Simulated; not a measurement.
# SiGe4Pt: a trial structure relaxed, part 3 of 3

Aim: relax a trial structure of SiGe4Pt and see where it ends.

DFT PBE, scalar-relativistic, plane waves, PAW. The steps go on from the part before.

## Step 4: A run with other settings

Input file input.yaml:

```yaml
crystal:
  lattice:
    - [0.0, 3.8430162824, 3.8430162824]
    - [3.8430162824, 0.0, 3.8430162824]
    - [3.8430162824, 3.8430162824, 0.0]
  atoms:
    - { symbol: Si, position: [0.25, 0.25, 0.25] }
    - { symbol: Ge, position: [0.1260385053, 0.6246538316, 0.6246538316] }
    - { symbol: Ge, position: [0.6246538316, 0.6246538316, 0.6246538316] }
    - { symbol: Ge, position: [0.6246538316, 0.1260385053, 0.6246538316] }
    - { symbol: Ge, position: [0.6246538316, 0.6246538316, 0.1260385053] }
    - { symbol: Pt, position: [0.0, 0.0, 0.0] }
basis:
  ecutwfc: "50 eV"
kpoints:
  mp_grid: { grid: [8, 8, 8] }
hamiltonian:
  xc: pbe
scf:
  occupations: { method: gaussian, width: 0.1 }
  max_iter: 60
output:
  forces: true
  eigenvalues: true
  stress: true
```

The run is started by

```sh
$ dft run input.yaml --threads 1 --pin off --max-ram 2560MiB --backend cpu --events-out ev --progress --plain --runs-dir out
```

What it wrote, shortened:

```text
Warning: basis.ecutwfc = 50 eV is below the records' recommended 420 eV, and the density's cutoff is lower with it unless basis.ecutrho_ratio is high enough to keep the records' density cutoff: compare with a run at a higher cutoff
Warning: RAYON_NUM_THREADS=1 ignored (pool sized by the plan → 1); use --threads N
[...]
Pseudopotentials: kind: paw
Pseudopotential: Si, paw, valence charge 4, recommended cutoff 420 eV (normal), Si.paw
Pseudopotential: Ge, paw, valence charge 14, recommended cutoff 420 eV (normal), Ge.paw
[...]
--- Forces (eV/Å), atoms counted from 1 ---
  atom   1  Si    -0.00000000     0.00000000     0.00000000
  atom   2  Ge    -1.17661158     1.17661158     1.17661158
  atom   3  Ge    -1.17661158    -1.17661158    -1.17661158
  atom   4  Ge     1.17661158    -1.17661158     1.17661158
  atom   5  Ge     1.17661158     1.17661158    -1.17661158
  atom   6  Pt    -0.00000000     0.00000000     0.00000000
[...]
--- Stress (GPa, compression-positive) ---
    -3734.410972       0.000000      -0.000000
       -0.000000   -3734.410972       0.000000
        0.000000       0.000000   -3734.410972
  P = ⅓ Tr σ = -3734.4110 GPa (-37344.110 kbar)
--- Band table (eV; the first three rows and the last of 29) ---
[...]
```

Wall time 1.6 s (1 thread of Intel Xeon 6975P-C (Granite Rapids), shared host); peak memory 0.31 GiB.

## Step 5: A look at that input

This run ends as converged, with warnings (cutoff below recommended). It gives a pressure of -3734 GPa and a largest force of 2.0 eV/Å, far from the sound run.

The suspect setting: basis.ecutwfc is 50 eV. The cutoff lies far under what these potentials need. The potentials' recommended cutoff is 420 eV.

The way back: set basis.ecutwfc to 420.

```
    run     ending    energy change  pressure (GPa)  gap (eV)  force (eV/Å)  cycles   time
 step 3  converged                0             0.0      0.00          0.01       -   35 s
altered  converged  +812.05 eV/atom         -3734.4      0.00          2.04      10  1.6 s
```

Changing the cutoff moves the energy by +812.05 eV/atom, and the pressure goes from 0.0 to -3734.4 GPa and the largest force goes from 0.01 to 2.04 eV/Å. The lower cutoff gives the higher energy: the smaller basis describes the state less well. The log warns that the cutoff is under what these potentials recommend, so the shift is basis error.

## Step 6: Summary of results

This closing draws on all 3 parts. Changes of volume or cell count from the first structure of part 1.

| quantity | value |
| --- | --- |
| symmetry at the end (tolerance 0.05 Å) | space group F-43m (No. 216) |
| conventional cell | a = 7.686 Å, b = 7.686 Å, c = 7.686 Å, α = 90.00°, β = 90.00°, γ = 90.00° |
| volume | 18.92 Å³/atom |
| energy over the elements | +0.59 eV/atom |
| gap on the mesh | none (metal) |

**Reading.** The space group F-43m (No. 216) is kept, and the volume per atom shrinks by 4.1 % from the first guess. With a positive formation energy it can't be a ground state. No finished test with a distortion of lower symmetry is shown, so the end may be a saddle point. Spin-orbit coupling is left out for Pt.
